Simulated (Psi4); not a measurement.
# MP3/def2-SVP run of GaHCl2O (SMILES [OH][Ga]([Cl])[Cl])

What is the energy change on altering one bond length of GaHCl2O at MP3/def2-SVP? 

The results are computed with Psi4 1.11.

1 further run of the same task is left out (it didn't finish).

### 1 The molecule

GaHCl2O has 5 atoms, charge 0, and is taken as a singlet. SMILES: `[OH][Ga]([Cl])[Cl]`. The shape is that of a PBE0-D4/def2-TZVP optimisation.

Bond lengths: O1–Ga2 1.765 Å, Ga2–Cl3 2.109 Å, Ga2–Cl4 2.123 Å, O1–H5 0.961 Å. Angles: O1–Ga2–Cl3 118.8°, O1–Ga2–Cl4 120.6°, Cl3–Ga2–Cl4 120.6°, Ga2–O1–H5 112.9°.

### 2 A single-point energy at MP3/def2-SVP

Input file input.json:

```json
{
  "schema_name": "qcschema_input",
  "schema_version": 1,
  "molecule": {
    "schema_name": "qcschema_molecule",
    "schema_version": 2,
    "symbols": ["O", "Ga", "Cl", "Cl", "H"],
    "geometry": [0.4809353, 2.55982301, 0.46468365, 0.22393255, -0.74549696, 0.10733644, 2.83458919, -3.08951324, 1.99876332, -2.66054541, -2.33626841, -2.18414545, -0.78461429, 3.47218278, -0.46487263],
    "molecular_charge": 0,
    "molecular_multiplicity": 1,
    "fix_symmetry": "c1"
  },
  "driver": "energy",
  "model": {
    "method": "mp3",
    "basis": "def2-SVP"
  },
  "keywords": {
    "reference": "rhf",
    "puream": true,
    "e_convergence": 1e-09,
    "d_convergence": 1e-08,
    "scf_type": "pk",
    "num_frozen_docc": 20,
    "mp_type": "conv"
  }
}
```

Started as:

```sh
psi4 --qcschema input.json -n 1 --memory 2200MB
```

stdout:

```text
[...]
  Running in c1 symmetry.
[...]
  Nuclear repulsion =  438.684256498237346
[...]
  Multiplicity = 1
[...]
  Nalpha       = 37
  Nbeta        = 37
[...]
    Number of basis functions: 87
[...]
   @RHF iter   1: -2915.92180768405342   -3.15052e+00   2.57741e-02 ADIIS/DIIS
[...]
   @RHF iter  12: -2917.24799749865679   -5.91172e-12   5.81091e-09 DIIS
[...]
    Orbital Energies [Eh]
    ---------------------
    Doubly Occupied:
       1A   -378.857720     2A   -104.799949     3A   -104.796438
       4A    -48.224919     5A    -42.567875     6A    -42.564537
       7A    -42.563372     8A    -20.565015     9A    -10.563032
      10A    -10.559707    11A     -8.037474    12A     -8.035154
      13A     -8.034999    14A     -8.034193    15A     -8.031794
      16A     -8.031595    17A     -6.471650    18A     -4.570804
      19A     -4.567157    20A     -4.564648    21A     -1.339463
      22A     -1.285982    23A     -1.283728    24A     -1.280324
      25A     -1.278980    26A     -1.245048    27A     -1.090089
      28A     -1.075450    29A     -0.689879    30A     -0.600557
      31A     -0.540382    32A     -0.524411    33A     -0.510736
      34A     -0.483493    35A     -0.476382    36A     -0.471242
[...]
  @RHF Final Energy: -2917.24799749865679
   => Energetics <=
    Nuclear Repulsion Energy =            438.6842564982373460
    One-Electron Energy =               -4933.6994831067604537
    Two-Electron Energy =                1577.7672291098665482
    Total Energy =                      -2917.2479974986567868
[...]
 Multipole Moments:
 ------------------------------------------------------------------------------------
     Multipole            Electronic (a.u.)      Nuclear  (a.u.)        Total (a.u.)
 ------------------------------------------------------------------------------------
 L = 1.  Multiply by 2.5417464519 to convert [e a0] to [Debye]
 Dipole X            :          0.1017097           -0.5305625           -0.4288528
 Dipole Y            :         -1.6125548            1.9761843            0.3636294
 Dipole Z            :         -0.0001302           -0.3124848           -0.3126150
 Magnitude           :                                                    0.6433267
[...]
	SCS-MP2 Total Energy (a.u.)        : -2917.87033027560210
	SOS-MP2 Total Energy (a.u.)        : -2917.85269482220474
[...]
	SOS-PI-MP2 Total Energy (a.u.)     : -2917.89921000093909
[...]
	MP2 Total Energy (a.u.)            : -2917.90560118239637
[...]
	SCS-MP3 Total Energy (a.u.)        : -2917.87093306431143
[...]
	MP3 Total Energy (a.u.)            : -2917.90801233723323
[...]
```

The result, in JSON:

```text
{
 "driver": "energy",
 "model": {
  "method": "mp3",
  "basis": "def2-SVP"
 },
 "success": true,
 "return_result": -2917.9080123372332,
 "properties": {
  "calcinfo_nbasis": 87,
  "calcinfo_nmo": 87,
  "calcinfo_nalpha": 37,
  "calcinfo_nbeta": 37,
  "calcinfo_natom": 5,
  "nuclear_repulsion_energy": 438.68425649823735,
  "return_energy": -2917.9080123372332,
  "scf_one_electron_energy": -4933.69948310676,
  "scf_two_electron_energy": 1577.7672291098665,
  "scf_dipole_moment": [-0.4288528300690625, 0.36362944157202604, -0.3126150347256556],
  "scf_total_energy": -2917.247997498657,
  "scf_iterations": 12,
  "mp2_same_spin_correlation_energy": -0.192451896395105,
  "mp2_opposite_spin_correlation_energy": -0.4651517873445359,
  "mp2_singles_energy": 0.0,
  "mp2_doubles_energy": -0.6576036837396408,
  "mp2_correlation_energy": -0.6576036837395804,
  "mp2_total_energy": -2917.9056011823964
 }
}
```

Run time: 4.8 s. Hardware: 1 thread of Intel Xeon 6975P-C (Granite Rapids), shared host; peak memory 0.48 GiB.

### 3 The distorted shape at the same level

Input file run.py:

```python
import psi4

psi4.set_memory('2200 MB')
psi4.set_num_threads(1)
psi4.set_output_file('run.log', False)

molecule = psi4.geometry("""
0 1
O      0.589329     1.113215     0.491835
Ga     0.453329    -0.635885     0.302735
Cl     1.834829    -1.876285     1.303635
Cl    -1.073071    -1.477685    -0.909865
H     -0.415200     1.837400    -0.246000
units angstrom
symmetry c1
""")

psi4.set_options({
    'basis': 'def2-SVP',
    'puream': True,
    'e_convergence': 1e-09,
    'd_convergence': 1e-08,
    'scf_type': 'pk',
    'num_frozen_docc': 20,
    'mp_type': 'conv',
})

E, wfn = psi4.energy("mp3", return_wfn=True)
print('E =', round(E, 9))
```

Started as:

```sh
python run.py
```

run.log:

```text
[...]
  Running in c1 symmetry.
[...]
  Nuclear repulsion =  435.981341025170025
[...]
  Multiplicity = 1
[...]
  Nalpha       = 37
  Nbeta        = 37
[...]
    Number of basis functions: 87
[...]
   @RHF iter   1: -2915.76050494255924   -3.30367e+00   2.58935e-02 DIIS/ADIIS
[...]
   @RHF iter  14: -2917.14052982868861   -4.54747e-12   2.73110e-09 DIIS
[...]
    Orbital Energies [Eh]
    ---------------------
    Doubly Occupied:
       1A   -378.853530     2A   -104.796301     3A   -104.794988
       4A    -48.220788     5A    -42.563715     6A    -42.560395
       7A    -42.559234     8A    -20.591724     9A    -10.559455
      10A    -10.558261    11A     -8.033904    12A     -8.032745
      13A     -8.031598    14A     -8.031438    15A     -8.030338
      16A     -8.030147    17A     -6.467556    18A     -4.566656
      19A     -4.563048    20A     -4.560557    21A     -1.309653
      22A     -1.281872    23A     -1.279574    24A     -1.276191
      25A     -1.274867    26A     -1.202732    27A     -1.086868
      28A     -1.073133    29A     -0.619699    30A     -0.553298
      31A     -0.534225    32A     -0.516777    33A     -0.495746
      34A     -0.479885    35A     -0.472819    36A     -0.469212
[...]
  @RHF Final Energy: -2917.14052982868861
   => Energetics <=
    Nuclear Repulsion Energy =            435.9813410251700247
    One-Electron Energy =               -4928.6544884277063829
    Two-Electron Energy =                1575.5326175738478014
    Total Energy =                      -2917.1405298286886136
[...]
 Multipole Moments:
 ------------------------------------------------------------------------------------
     Multipole            Electronic (a.u.)      Nuclear  (a.u.)        Total (a.u.)
 ------------------------------------------------------------------------------------
 L = 1.  Multiply by 2.5417464519 to convert [e a0] to [Debye]
 Dipole X            :          0.3239675           -0.8605454           -0.5365778
 Dipole Y            :         -1.7283825            2.2140756            0.4856931
 Dipole Z            :          0.1652291           -0.5548603           -0.3896312
 Magnitude           :                                                    0.8219648
[...]
	SCS-MP2 Total Energy (a.u.)        : -2917.78326135567386
	SOS-MP2 Total Energy (a.u.)        : -2917.76605822092370
[...]
	SOS-PI-MP2 Total Energy (a.u.)     : -2917.81417578955688
[...]
	MP2 Total Energy (a.u.)            : -2917.81766762517373
[...]
	SCS-MP3 Total Energy (a.u.)        : -2917.78263091020017
[...]
	MP3 Total Energy (a.u.)            : -2917.81514584327851
[...]
```

On the terminal:

```text
E = -2917.815145843
```

Run time: 4.8 s. Hardware: 1 thread of Intel Xeon 6975P-C (Granite Rapids), shared host; peak memory 0.49 GiB.

### 4 Results

Level: MP3/def2-SVP, 20 core orbitals frozen.

| quantity | value |
| --- | --- |
| first shape: total energy | -2917.90801 Eh |
| first shape: HOMO energy (Hartree–Fock orbitals) | -12.64 eV |
| first shape: LUMO energy (Hartree–Fock orbitals) | 2.07 eV |
| first shape: HOMO–LUMO gap (Hartree–Fock orbitals) | 14.70 eV |
| first shape: correlation energy (20 core orbitals frozen) | -660.0 mEh |
| distorted shape: total energy | -2917.81515 Eh |
| distorted shape: HOMO energy (Hartree–Fock orbitals) | -12.56 eV |
| distorted shape: LUMO energy (Hartree–Fock orbitals) | 1.32 eV |
| distorted shape: HOMO–LUMO gap (Hartree–Fock orbitals) | 13.89 eV |
| distorted shape: correlation energy (20 core orbitals frozen) | -674.6 mEh |
| energy change with the O1–H5 bond stretched from 0.961 to 1.442 Å | 2.527 eV |

With the O1–H5 bond stretched from 0.961 to 1.442 Å the energy rises by 2.53 eV (58 kcal/mol). The first shape isn't relaxed at this level, so the change isn't measured from a minimum.
